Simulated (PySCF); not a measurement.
# MnF2: ligand-field states, part 2 of 2

PySCF 2.14.0. Atoms count from 0. The steps go on from the part before.

### 5 Ligand-field states: state-averaged CASSCF (bond angle at 150°)

The job: settings as JSON, then the geometry in Å.

```
{"job": {"kind": "lf", "basis": {"metal": "x2c-TZVPall", "ligand": "x2c-SVPall"}, "nevpt": true, "reuse": true}, "charge": 0, "metal": "Mn", "open_shell": "d5"}
Mn     0.000000     0.000000     0.000000
F      0.489168     0.000000     1.825600
F      0.489168     0.000000    -1.825600
```

Level: state-averaged CASSCF of the metal d shell, SC-NEVPT2 on the averaged canonical orbitals, state-interaction spin-orbit coupling.

The log of the run:

```text
basis functions 76, electrons 43, active (5e, 5o)
start from the orbitals of the previous structure
stage 1: DIIS on the effective Fock matrix, level shift 0.30
cycle   1  E = -1355.9739479918  dE = -1.356e+03  max|g| = 7.133e-01
cycle   2  E = -1356.1140104131  dE = -1.401e-01  max|g| = 1.769e-01
cycle   3  E = -1356.1257385153  dE = -1.173e-02  max|g| = 5.378e-02
cycle   4  E = -1356.1269484618  dE = -1.210e-03  max|g| = 3.334e-02
cycle   5  E = -1356.1278765191  dE = -9.281e-04  max|g| = 1.483e-02
cycle   6  E = -1356.1280944396  dE = -2.179e-04  max|g| = 7.294e-03
cycle   7  E = -1356.1281681479  dE = -7.371e-05  max|g| = 4.394e-03
cycle   8  E = -1356.1281975872  dE = -2.944e-05  max|g| = 2.304e-03
cycle   9  E = -1356.1282024947  dE = -4.907e-06  max|g| = 1.558e-03
cycle  10  E = -1356.1282053804  dE = -2.886e-06  max|g| = 1.034e-03
cycle  11  E = -1356.1282066241  dE = -1.244e-06  max|g| = 6.562e-04
cycle  12  E = -1356.1282069662  dE = -3.421e-07  max|g| = 4.270e-04
cycle  13  E = -1356.1282070920  dE = -1.258e-07  max|g| = 2.646e-04
cycle  14  E = -1356.1282071158  dE = -2.385e-08  max|g| = 1.520e-04
cycle  15  E = -1356.1282071245  dE = -8.663e-09  max|g| = 7.958e-05
cycle  16  E = -1356.1282071270  dE = -2.513e-09  max|g| = 4.430e-05
cycle  17  E = -1356.1282071288  dE = -1.756e-09  max|g| = 3.825e-05
cycle  18  E = -1356.1282071301  dE = -1.369e-09  max|g| = 1.741e-05
cycle  19  E = -1356.1282071305  dE = -4.152e-10  max|g| = 1.468e-05
cycle  20  E = -1356.1282071307  dE = -1.398e-10  max|g| = 7.301e-06
converged average energy = -1356.1282071307

 mult deg   label        CASSCF/cm-1   NEVPT2/cm-1
   6   1   6A1                 0.0           0.0
   4   1   4B2             27591.5       24526.1
   4   1   4A1             27613.3       24546.6
   4   1   4B1             28319.5       24630.6
   4   1   4A2             28327.7       24649.4
   4   1   4A2             31315.0       26186.6
   4   1   4B1             29338.9       26268.1
   4   1   4A1             29198.9       26647.0
   4   1   4A2             29189.0       26692.5
   4   1   4B1             31809.2       27354.5
   4   1   4B2             30108.9       27475.6
   4   1   4A1             30108.9       27475.7
   4   1   4B2             34232.8       29842.6
   4   1   4A1             34968.6       30925.4
   4   1   4B2             35482.2       31331.7
   4   1   4A1             37178.4       32572.6
   4   1   4B1             39162.2       33949.7
   4   1   4A2             40157.5       35098.6
   2   1   2A2             41496.4       37747.3
   2   1   2B1             41541.0       37786.1
   2   1   2A1             41292.4       38014.3
   2   1   2B2             41299.8       38041.9
   2   1   2A1             41679.5       38183.8
   2   1   2A2             41851.1       38336.7
   2   1   2B2             41997.1       38417.9
   2   1   2B1             42006.0       38520.0
   2   1   2A1             42101.9       38566.0
   2   1   2B1             42203.5       39520.4
   2   1   2A2             42203.1       39524.5
   2   1   2B2             45950.0       39614.5
   2   1   2B2             42717.5       39956.4
   2   1   2A1             42717.6       39956.4
   2   1   2A1             46149.3       40044.9
   2   1   2A2             46873.2       40671.2
   2   1   2A2             47298.9       40808.4
   2   1   2B1             47743.0       41020.4
   2   1   2B2             47174.1       41022.7
   2   1   2B1             47347.3       41076.8
   2   1   2B2             48812.7       41237.5
   2   1   2A1             48818.8       41245.5
   2   1   2B1             46856.7       41324.4
   2   1   2A2             47821.4       41388.7
   2   1   2A1             47736.2       42075.1
   2   1   2A1             48047.4       42844.2
   2   1   2B2             48044.1       42889.0
   2   1   2B1             49086.0       43989.8
   2   1   2A2             49085.2       43996.2
   2   1   2B1             50570.0       44091.4
   2   1   2A2             50273.6       44137.9
   4   1   4B2             51106.3       45122.9
   2   1   2A1             52203.5       45277.4
   2   1   2A1             51124.4       45326.4
   2   1   2B2             50707.5       45477.5
   2   1   2B2             51171.4       45695.6
   4   1   4A2             51913.1       46534.3
   4   1   4B1             51801.7       46552.4
   4   1   4A1             52480.0       46669.5
   4   1   4B2             52487.3       46676.7
   2   1   2A2             52522.8       47023.9
   2   1   2B1             52522.8       47024.0

spin-orbit levels / cm-1
      0.00  x2  6A1 1.00
      0.04  x2  6A1 1.00
      0.08  x2  6A1 1.00
  24349.71  x2  4B2 0.48 4A1 0.43 4B1 0.05
  24421.96  x2  4B2 0.44 4A1 0.36 4B1 0.10
  24528.14  x2  4B2 0.39 4A1 0.36 4B1 0.19
  24556.27  x2  4A2 0.47 4B1 0.46 4A1 0.06
  24637.73  x2  4B1 0.52 4A2 0.31 4B2 0.10
  24669.94  x2  4A1 0.40 4B2 0.28 4A2 0.27
  24721.04  x2  4A2 0.32 4B1 0.24 4A1 0.22
  24760.92  x2  4A2 0.44 4B1 0.38 4A1 0.10
  26057.44  x2  4A2 0.76 4B1 0.18 4B1 0.05
  26159.70  x2  4A2 0.89 4B1 0.08
  26273.17  x2  4B1 0.91 4A2 0.08
  26302.26  x2  4B1 0.79 4A2 0.17
  26632.59  x2  4A1 0.84 4A2 0.16
  26646.14  x2  4A1 0.96 4A2 0.03
  26696.37  x2  4A2 0.84 4A1 0.16
  26704.37  x2  4A2 0.94 4A1 0.04
  27346.03  x2  4B1 0.98
  27431.75  x2  4B1 0.93 4A2 0.06
  27465.61  x2  4B2 0.50 4A1 0.50
  27477.58  x2  4A1 0.50 4B2 0.50
  27478.96  x2  4B2 0.50 4A1 0.49
  27482.82  x2  4A1 0.50 4B2 0.49
  29815.09  x2  4B2 0.98
  29848.59  x2  4B2 0.98
  30930.90  x2  4A1 0.98
  30934.94  x2  4A1 0.98
  31283.16  x2  4B2 0.94 4A1 0.04
```

Wall time 9.3 s (1 thread of Intel Xeon Platinum 8259CL at 2.50GHz, shared host); peak memory 0.24 GiB.

Key values:

```csv
quantity,value
spin-orbit constant ζ,304 cm⁻¹
```

Powder susceptibility:

```csv
T (K),χT (cm³ K/mol),μ(eff)
2,4.386,5.92
20,4.386,5.92
100,4.386,5.92
300,4.386,5.92
```

### 6 Ligand-field states: state-averaged CASSCF (bond angle at 135°)

The job: settings as JSON, then the geometry in Å.

```
{"job": {"kind": "lf", "basis": {"metal": "x2c-TZVPall", "ligand": "x2c-SVPall"}, "nevpt": true, "reuse": true}, "charge": 0, "metal": "Mn", "open_shell": "d5"}
Mn     0.000000     0.000000     0.000000
F      0.723272     0.000000     1.746132
F      0.723272     0.000000    -1.746132
```

With the program's defaults for keys left out, this is: state-averaged CASSCF of the metal d shell, SC-NEVPT2 on the averaged canonical orbitals, state-interaction spin-orbit coupling.

The log of the run:

```text
basis functions 76, electrons 43, active (5e, 5o)
start from the orbitals of the previous structure
stage 1: DIIS on the effective Fock matrix, level shift 0.30
cycle   1  E = -1355.8086714599  dE = -1.356e+03  max|g| = 8.570e-01
cycle   2  E = -1356.0908231263  dE = -2.822e-01  max|g| = 2.331e-01
cycle   3  E = -1356.1155754550  dE = -2.475e-02  max|g| = 7.303e-02
cycle   4  E = -1356.1182988098  dE = -2.723e-03  max|g| = 5.004e-02
cycle   5  E = -1356.1203750718  dE = -2.076e-03  max|g| = 2.354e-02
cycle   6  E = -1356.1208996298  dE = -5.246e-04  max|g| = 9.599e-03
cycle   7  E = -1356.1210294832  dE = -1.299e-04  max|g| = 6.894e-03
cycle   8  E = -1356.1210916190  dE = -6.214e-05  max|g| = 3.456e-03
cycle   9  E = -1356.1211080697  dE = -1.645e-05  max|g| = 2.374e-03
cycle  10  E = -1356.1211164900  dE = -8.420e-06  max|g| = 1.626e-03
...
cycle  32  E = -1356.1211209633  dE =  5.912e-12  max|g| = 2.840e-05
cycle  33  E = -1356.1211209636  dE = -2.888e-10  max|g| = 1.876e-05
cycle  34  E = -1356.1211209639  dE = -3.038e-10  max|g| = 1.228e-05
cycle  35  E = -1356.1211209640  dE = -9.550e-11  max|g| = 1.119e-05
cycle  36  E = -1356.1211209641  dE = -2.228e-11  max|g| = 1.232e-05
cycle  37  E = -1356.1211209641  dE = -3.411e-12  max|g| = 1.305e-05
cycle  38  E = -1356.1211209641  dE =  4.093e-12  max|g| = 1.361e-05
cycle  39  E = -1356.1211209640  dE =  8.185e-12  max|g| = 1.420e-05
cycle  40  E = -1356.1211209641  dE = -7.503e-12  max|g| = 1.323e-05
stage 2: quasi-Newton rotations from the point of smallest gradient
cycle  42  E = -1356.1211209642  dE = -1.176e-10  max|g| = 2.315e-06
converged average energy = -1356.1211209642

 mult deg   label        CASSCF/cm-1   NEVPT2/cm-1
   6   1   6A1                 0.0           0.0
   4   1   4B1             27867.6       23918.6
   4   1   4A2             27918.6       23990.0
   4   1   4B2             28027.0       25047.1
   4   1   4A1             28160.8       25193.7
   4   1   4B1             29191.5       25847.9
   4   1   4A2             31483.6       26641.3
   4   1   4A2             29278.2       26717.9
   4   1   4A1             29361.1       26812.6
   4   1   4B2             30091.4       27444.6
   4   1   4A1             30091.9       27445.7
   4   1   4B1             32703.8       28678.5
   4   1   4B2             33597.1       28986.2
   4   1   4A1             35153.7       30997.7
   4   1   4B2             36059.0       31885.6
   4   1   4A1             37241.4       32619.1
   4   1   4B1             38259.0       33316.2
   4   1   4A2             40089.6       35308.5
   2   1   2A2             41121.4       37198.4
   2   1   2B1             41192.2       37235.2
   2   1   2A1             41127.5       37449.2
   2   1   2B2             41203.8       37571.7
   2   1   2A2             41834.4       38306.5
   2   1   2A1             41663.4       38341.2
   2   1   2B2             41897.8       38458.3
   2   1   2A1             42043.7       38460.5
   2   1   2B1             42032.8       38542.0
   2   1   2B2             45663.7       38951.9
   2   1   2A2             42282.6       39496.6
   2   1   2B1             42284.2       39502.8
   2   1   2A1             42518.0       39647.0
   2   1   2B2             42516.2       39647.5
   2   1   2A1             45920.7       39683.2
   2   1   2A2             47083.9       40368.9
   2   1   2A2             46988.8       40546.2
   2   1   2B1             46895.7       40693.3
   2   1   2A2             47738.1       41179.6
   2   1   2B1             48057.3       41466.6
   2   1   2B2             48586.7       41848.2
   2   1   2B2             47757.2       41875.6
   2   1   2A1             47771.0       41875.9
   2   1   2B1             47503.4       41934.9
   2   1   2A1             48572.2       41942.3
   2   1   2A1             48919.4       43556.4
   2   1   2B2             49085.2       43727.2
   2   1   2B1             50420.9       44258.2
   2   1   2B1             49559.3       44311.7
   2   1   2A2             49579.3       44463.0
   2   1   2A1             51052.9       44965.5
   2   1   2A2             50536.2       45093.0
   2   1   2B2             50722.3       45129.0
   4   1   4B2             51164.0       45294.1
   2   1   2B2             51151.7       45925.2
   2   1   2A1             52482.2       45948.5
   4   1   4A2             51681.1       46098.2
   4   1   4B1             51537.4       46151.5
   4   1   4A1             52107.1       46370.1
   4   1   4B2             52138.3       46391.4
   2   1   2B1             52174.1       47008.8
   2   1   2A2             52174.6       47011.0

spin-orbit levels / cm-1
      0.00  x2  6A1 1.00
      0.01  x2  6A1 1.00
      0.03  x2  6A1 1.00
  23818.53  x2  4B1 0.64 4A2 0.35
  23890.82  x2  4B1 0.82 4A2 0.17
  23997.35  x2  4A2 0.82 4B1 0.17
  24071.78  x2  4A2 0.64 4B1 0.35
  24969.99  x2  4B2 0.74 4A1 0.25
  25033.00  x2  4B2 0.92 4A1 0.07
  25199.24  x2  4A1 0.91 4B2 0.07
  25264.35  x2  4A1 0.74 4B2 0.25
  25832.84  x2  4B1 0.98
  25843.32  x2  4B1 1.00
  26596.15  x2  4A2 0.95
  26617.30  x2  4A2 0.96
  26706.57  x2  4A2 0.95 4A1 0.04
  26719.54  x2  4A2 0.98
  26809.43  x2  4A1 0.98
  26816.92  x2  4A1 0.97
  27434.48  x2  4B2 0.54 4A1 0.45
  27447.19  x2  4A1 0.54 4B2 0.46
  27448.00  x2  4B2 0.63 4A1 0.37
  27452.12  x2  4A1 0.63 4B2 0.37
  28650.38  x2  4B1 0.97
  28711.97  x2  4B1 0.97
  28972.29  x2  4B2 0.97
  29012.17  x2  4B2 0.98
  31007.56  x2  4A1 0.98
  31010.25  x2  4A1 0.99
  31787.40  x2  4B2 0.88 4A1 0.10
```

Run time: 11 s. Hardware: 1 thread of Intel Xeon Platinum 8259CL at 2.50GHz, shared host; peak memory 0.24 GiB.

Key values:

```csv
quantity,value
spin-orbit constant ζ,305 cm⁻¹
```

Powder susceptibility:

```csv
T (K),χT (cm³ K/mol),μ(eff)
2,4.386,5.92
20,4.386,5.92
100,4.386,5.92
300,4.386,5.92
```

### 7 Ligand-field states: state-averaged CASSCF (bond angle at 120°)

The job: settings as JSON, then the geometry in Å.

```
{"job": {"kind": "lf", "basis": {"metal": "x2c-TZVPall", "ligand": "x2c-SVPall"}, "nevpt": true, "reuse": true}, "charge": 0, "metal": "Mn", "open_shell": "d5"}
Mn     0.000000     0.000000     0.000000
F      0.945000     0.000000     1.636788
F      0.945000     0.000000    -1.636788
```

Method: state-averaged CASSCF of the metal d shell, SC-NEVPT2 on the averaged canonical orbitals, state-interaction spin-orbit coupling.

The log of the run:

```text
basis functions 76, electrons 43, active (5e, 5o)
start from the orbitals of the previous structure
stage 1: DIIS on the effective Fock matrix, level shift 0.30
cycle   1  E = -1355.8032254838  dE = -1.356e+03  max|g| = 8.786e-01
cycle   2  E = -1356.0809219032  dE = -2.777e-01  max|g| = 2.581e-01
cycle   3  E = -1356.1056188514  dE = -2.470e-02  max|g| = 7.965e-02
cycle   4  E = -1356.1082873515  dE = -2.669e-03  max|g| = 5.005e-02
cycle   5  E = -1356.1103250825  dE = -2.038e-03  max|g| = 2.904e-02
cycle   6  E = -1356.1110532229  dE = -7.281e-04  max|g| = 9.196e-03
cycle   7  E = -1356.1111829590  dE = -1.297e-04  max|g| = 6.287e-03
cycle   8  E = -1356.1112361741  dE = -5.322e-05  max|g| = 3.152e-03
cycle   9  E = -1356.1112561375  dE = -1.996e-05  max|g| = 2.164e-03
cycle  10  E = -1356.1112655765  dE = -9.439e-06  max|g| = 1.646e-03
...
cycle  32  E = -1356.1112705244  dE = -4.547e-12  max|g| = 4.726e-05
cycle  33  E = -1356.1112705244  dE = -4.184e-11  max|g| = 5.128e-05
cycle  34  E = -1356.1112705243  dE =  1.410e-10  max|g| = 5.444e-05
cycle  35  E = -1356.1112705242  dE =  6.412e-11  max|g| = 6.180e-05
cycle  36  E = -1356.1112705241  dE =  1.453e-10  max|g| = 6.396e-05
cycle  37  E = -1356.1112705238  dE =  2.831e-10  max|g| = 6.651e-05
cycle  38  E = -1356.1112705234  dE =  3.663e-10  max|g| = 6.938e-05
cycle  39  E = -1356.1112705230  dE =  4.186e-10  max|g| = 6.605e-05
cycle  40  E = -1356.1112705226  dE =  3.838e-10  max|g| = 7.078e-05
stage 2: quasi-Newton rotations from the point of smallest gradient
cycle  42  E = -1356.1112705272  dE = -2.799e-09  max|g| = 8.726e-06
converged average energy = -1356.1112705272

 mult deg   label        CASSCF/cm-1   NEVPT2/cm-1
   6   1   6A1                 0.0           0.0
   4   1   4B1             27308.0       23224.2
   4   1   4A2             27416.9       23285.0
   4   1   4B2             28245.8       25245.7
   4   1   4B1             28822.5       25389.6
   4   1   4A1             28738.9       25880.2
   4   1   4A2             29417.3       26812.1
   4   1   4A1             29502.3       26950.6
   4   1   4A2             31857.0       27256.3
   4   1   4B2             30046.7       27380.8
   4   1   4A1             30050.5       27391.2
   4   1   4B2             33072.9       28288.3
   4   1   4B1             33760.8       29580.0
   4   1   4A1             35498.2       31204.3
   4   1   4B2             36666.7       32435.3
   4   1   4A1             37284.3       32647.8
   4   1   4B1             37525.0       33120.9
   4   1   4A2             39893.3       35397.7
   2   1   2A2             40663.0       36599.8
   2   1   2B1             40731.8       36642.7
   2   1   2A1             40715.4       36782.8
   2   1   2B2             40799.1       36847.9
   2   1   2A2             41679.7       38099.6
   2   1   2A1             41615.8       38143.9
   2   1   2A1             41865.9       38241.6
   2   1   2B1             41825.1       38280.1
   2   1   2B2             45195.9       38314.8
   2   1   2B2             41821.7       38417.3
   2   1   2B2             42256.0       39259.2
   2   1   2A1             42268.0       39281.5
   2   1   2A2             42252.7       39320.2
   2   1   2A1             45430.7       39336.6
   2   1   2B1             42285.2       39357.0
   2   1   2A2             46383.8       39427.3
   2   1   2B1             46750.4       40349.2
   2   1   2A2             47227.4       40574.1
   2   1   2A1             47413.2       41181.6
   2   1   2A2             47421.7       41356.9
   2   1   2B1             47776.5       42136.6
   2   1   2B1             48457.7       42173.4
   2   1   2B2             48048.8       42198.9
   2   1   2B2             48709.9       42583.6
   2   1   2A1             48963.9       43027.1
   2   1   2B1             49706.1       44095.9
   2   1   2A1             49913.5       44374.1
   2   1   2A2             49930.6       44455.5
   2   1   2B2             50473.8       44495.9
   2   1   2B1             50379.4       44606.2
   2   1   2A1             51225.2       44996.4
   2   1   2B2             50272.6       45054.6
   4   1   4A2             51350.1       45560.9
   4   1   4B1             51220.0       45637.1
   4   1   4B2             51417.5       45744.4
   4   1   4A1             51660.0       45993.0
   4   1   4B2             51741.0       46030.8
   2   1   2A2             51490.2       46119.2
   2   1   2B2             51602.8       46402.7
   2   1   2A1             52744.3       46543.9
   2   1   2B1             52276.8       47547.8
   2   1   2A2             52298.0       47584.1

spin-orbit levels / cm-1
      0.00  x2  6A1 1.00
      0.05  x2  6A1 1.00
      0.14  x2  6A1 1.00
  23097.76  x2  4B1 0.60 4A2 0.40
  23191.88  x2  4B1 0.76 4A2 0.24
  23305.85  x2  4A2 0.76 4B1 0.24
  23397.16  x2  4A2 0.60 4B1 0.40
  25230.41  x2  4B2 0.98
  25239.35  x2  4B2 0.99
  25379.73  x2  4B1 0.99
  25386.05  x2  4B1 0.99
  25875.04  x2  4A1 0.99
  25888.05  x2  4A1 0.98
  26801.14  x2  4A2 0.98
  26809.99  x2  4A2 0.99
  26946.70  x2  4A1 0.99
  26953.48  x2  4A1 0.99
  27172.96  x2  4A2 0.93 4B2 0.06
  27215.94  x2  4A2 0.97
  27372.78  x2  4B2 0.80 4A1 0.20
  27385.22  x2  4B2 0.96 4A1 0.04
  27390.12  x2  4A1 0.80 4B2 0.20
  27396.50  x2  4A1 0.96 4B2 0.04
  28282.57  x2  4B2 0.98
  28358.00  x2  4B2 0.93 4A2 0.06
  29552.92  x2  4B1 0.98
  29606.91  x2  4B1 0.98
  31212.24  x2  4A1 0.97
  31217.25  x2  4A1 0.99
  32218.48  x2  4B2 0.65 4A1 0.33
```

Run time: 9.8 s. Hardware: 1 thread of Intel Xeon Platinum 8259CL at 2.50GHz, shared host; peak memory 0.24 GiB.

From this job:

```csv
quantity,value
spin-orbit constant ζ,306 cm⁻¹
```

Powder susceptibility:

```csv
T (K),χT (cm³ K/mol),μ(eff)
2,4.386,5.92
20,4.386,5.92
100,4.386,5.92
300,4.386,5.92
```

### 8 Ligand field across the series

From the NEVPT2 states (cm⁻¹; the spread is that of the fitted one-electron ligand-field levels):

```csv
step,setting,ground state,next state,orbital spread,Racah B,ζ,"μ(eff), 300 K"
2,as given,6Sigmag+,4Deltag at 23936,8259,877,303,5.92
3,bond angle at 170,6A1,4A1 at 24007,8188,877,303,5.92
4,bond angle at 160,6A1,4B2 at 24214,7972,878,303,5.92
5,bond angle at 150,6A1,4B2 at 24526,7604,880,304,5.92
6,bond angle at 135,6A1,4B1 at 23919,7135,884,305,5.92
7,bond angle at 120,6A1,4B1 at 23224,7734,888,306,5.92
```

### 9 Summary of results

What follows sums up all 2 parts.

| quantity | value |
| --- | --- |
| spin-orbit constant ζ (step 2, state-averaged CASSCF) | 303 cm⁻¹ |
| ground multiplicity, μ(eff) at 300 K (step 2, 2 donors at 1.89 Å) | 6, 5.92 μB |
| ground multiplicity, μ(eff) at 300 K (step 3, 2 donors at 1.89 Å) | 6, 5.92 μB |
| ground multiplicity, μ(eff) at 300 K (step 4, 2 donors at 1.89 Å) | 6, 5.92 μB |
| ground multiplicity, μ(eff) at 300 K (step 5, 2 donors at 1.89 Å) | 6, 5.92 μB |
| ground multiplicity, μ(eff) at 300 K (step 6, 2 donors at 1.89 Å) | 6, 5.92 μB |
| ground multiplicity, μ(eff) at 300 K (step 7, 2 donors at 1.89 Å) | 6, 5.92 μB |

In step 2, χT goes from 4.39 at 2 K to 4.39 cm³ K/mol at 300 K: nearly flat, so one level governs the whole range. The spread of the ligand-field levels runs from 7135 cm⁻¹ (bond angle at 135) to 8259 cm⁻¹ (as given); μ(eff) at 300 K: 5.92 μB.
